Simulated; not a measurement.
# AlN (wurtzite to rock salt path): the structure under pressure

Computed with an electronic-structure code (DFT PBEsol, scalar-relativistic, plane waves, PAW, unless a step's input says otherwise).

## 1. The system as given

The structure is hexagonal, space group P6_3mc (No. 186). The conventional cell has a = 3.480 Å, b = 3.480 Å, c = 3.480 Å, α = 90.00°, β = 90.00°, γ = 120.00°. Al (site symmetry 3m) is surrounded by 5 N at 1.71 to 2.01 Å. Around N (site symmetry 3m) lie 5 Al at 1.71 to 2.01 Å.

Coordinates:

```
CELL_PARAMETERS angstrom
1.74005 -3.01377 0.00000
1.74005 3.01377 0.00000
0.00000 0.00000 3.48010
ATOMIC_POSITIONS crystal
Al 0.00000 0.00000 0.00000
Al 0.66667 0.33333 0.50000
N 0.00000 0.00000 0.49200
N 0.66667 0.33333 0.99200
```

## 2. Relaxing cell and atoms: AlN (wurtzite to rock salt path), no spin, 10 GPa

Contents of input.yaml:

```yaml
crystal:
  lattice:
    - [1.7400497355, -3.0137661419, 0.0]
    - [1.7400497355, 3.0137661419, 0.0]
    - [0.0, 0.0, 3.480099471]
  atoms:
    - { symbol: Al, position: [0.0, 0.0, 0.0] }
    - { symbol: Al, position: [0.6666666667, 0.3333333333, 0.5] }
    - { symbol: "N", position: [0.0, 0.0, 0.492] }
    - { symbol: "N", position: [0.6666666667, 0.3333333333, 0.992] }
scf:
  occupations: { method: fixed }
output:
  forces: true
  stress: true
  eigenvalues: true
  write_density: true
  write_potential: true
  elf: true
  volumetric_format: npy
hamiltonian:
  xc: pbesol
basis:
  ecutwfc: 520
kpoints:
  mp_grid: { grid: [9, 9, 7] }
relax:
  f_tol: 0.01
  max_steps: 50
  cell: { stress_tol: 0.05, p_target: 10, fix: [shape] }
```

Started as:

```sh
$ dft run input.yaml --threads 2 --pin off --max-ram 6144MiB --backend cpu --events-out ev --progress --plain --runs-dir out
```

What time and memory should one allow on 2 threads of Arm Neoverse V2, shared host?

About 17 s, with a peak of 0.38 GiB.
